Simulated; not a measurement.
# GaPH₂ (singlet): the correlation ladder, cc-pVDZ

One table from this session's results is given with a row withheld; the runs are named, their logs left out.

Computed with an electronic-structure code, Gaussian basis. Level: cc-pVDZ, core rule «outside noble gas», up to 19 orbitals frozen.

Plan: UHF; CCSD(T) on RHF; CCSD(T) on UHF; BCCD(T) on RHF; CISD; CCSDT(Q) on RHF; CCSDT(Q) on UHF.

52 further runs of the same task are left out: 16 for a known fault of the program, 17 that didn't finish, 19 set aside as unsound or not needed.

## The system

The geometry is a PBE0/def2-TZVP stationary point (not a proven minimum) of the parent state, kept for this charge and spin. No spin-orbit coupling is included. The filled d shell of Ga may be among the frozen orbitals whatever the setting's name suggests; the logs give the count.

4 atoms, charge 0, spin multiplicity 1.

Atoms are counted from 1 here; the program's logs count them from 0.

Bond lengths: P1–Ga2 2.322 Å, Ga2–H3 1.571 Å, Ga2–H4 1.571 Å. Angles: P1–Ga2–H3 119.7°, P1–Ga2–H4 119.7°, H3–Ga2–H4 120.7°.

As a file:

```xyz
4
charge 0, multiplicity 1
P     0.00000    0.00000    1.63718
Ga    0.00000    0.00000   -0.68502
H     0.00000   -1.36495   -1.46247
H     0.00000    1.36495   -1.46247
```

The first run:

Input file in.yaml:

```yaml
crystal:
  periodic: [false, false, false]
  atoms:
    - {symbol: P, position_ang: [0.000000, 0.000000, 1.637183]}
    - {symbol: Ga, position_ang: [0.000000, 0.000000, -0.685019]}
    - {symbol: H, position_ang: [0.000000, -1.364953, -1.462469]}
    - {symbol: H, position_ang: [0.000000, 1.364953, -1.462469]}
basis:
  gaussian: {orbitals: cc-pVDZ}
magnetization: {spin_polarized: true, initial_magnetization: 0}
hamiltonian: {xc: hf}
output: {orbitals: {seedname: orbitals}}
```

Started as:

```console
dft run in.yaml --threads 1 --pin off --events-out ev --progress --plain --max-ram 2393MiB
```

Among the steps run: UHF; CCSD(T) on RHF; CCSD(T) on UHF; BCCD(T) on RHF; CISD; CCSDT(Q) on RHF; CCSDT(Q) on UHF.

One table of the session follows, with a row left open; its other results are not shown here.

```
   method  from RCCSDT(Q) (meV)
      RHF                     ?
      UHF               +4503.8
     RMP2               +1368.8
     UMP2                +796.4
    RCCSD                +240.7
    UCCSD                -299.2
 RCCSD(T)                 +73.8
 UCCSD(T)                -480.1
  BCCD(T)                 +73.9
   RCCSDT                 +20.7
   UCCSDT                -754.9
RCCSDT(Q)                     0
UCCSDT(Q)                -822.7
```

Q: Estimate the row for RHF from the others.

The run gave: from RCCSDT(Q) (meV): +5554.9. In the column «from RCCSDT(Q) (meV)» it is the highest.

Among the levels timed on like hardware and quicker than the yardstick, those that no quicker one beats, quickest first: BCCD(T) (10 s, +73.9 meV); RCCSD(T) (10 s, +73.8 meV).

Not comparable, so not listed: CISD (they don't share determinant, frozen orbitals or solution with the rows shown, or repeat one).

To keep in mind: The determinant is far from a pure spin state, so its energy mixes those of several spin states (harmless only where they are near-degenerate, as at dissociation). The program flags UCCSD(T), UCCSDT(Q) as in doubt, so those rows may rest on another solution; read them beside their warnings. Warnings: restricted reference is unstable; spin contamination; large T1 diagnostic. Restricted and unrestricted rows rest on different reference determinants; where their highest levels disagree by more than a few hundredths of an eV, they describe different states and don't form one ladder. Warnings in the runs' records: large difference.

Time and hardware: 7 timed runs behind this (inputs of 4 atoms) took 6.5 s to 1.8 min of wall time each (median 12 s), on one thread of AMD EPYC. Of these: BCCD(T)/cc-pVDZ, 10 s; CCSD(T)/cc-pVDZ (2 runs), 10 to 59 s each; CCSDT(Q)/cc-pVDZ (2 runs), 23 s to 1.8 min each. Each time covers all that its run computed. The hosts were shared with other jobs. The program was a development build.
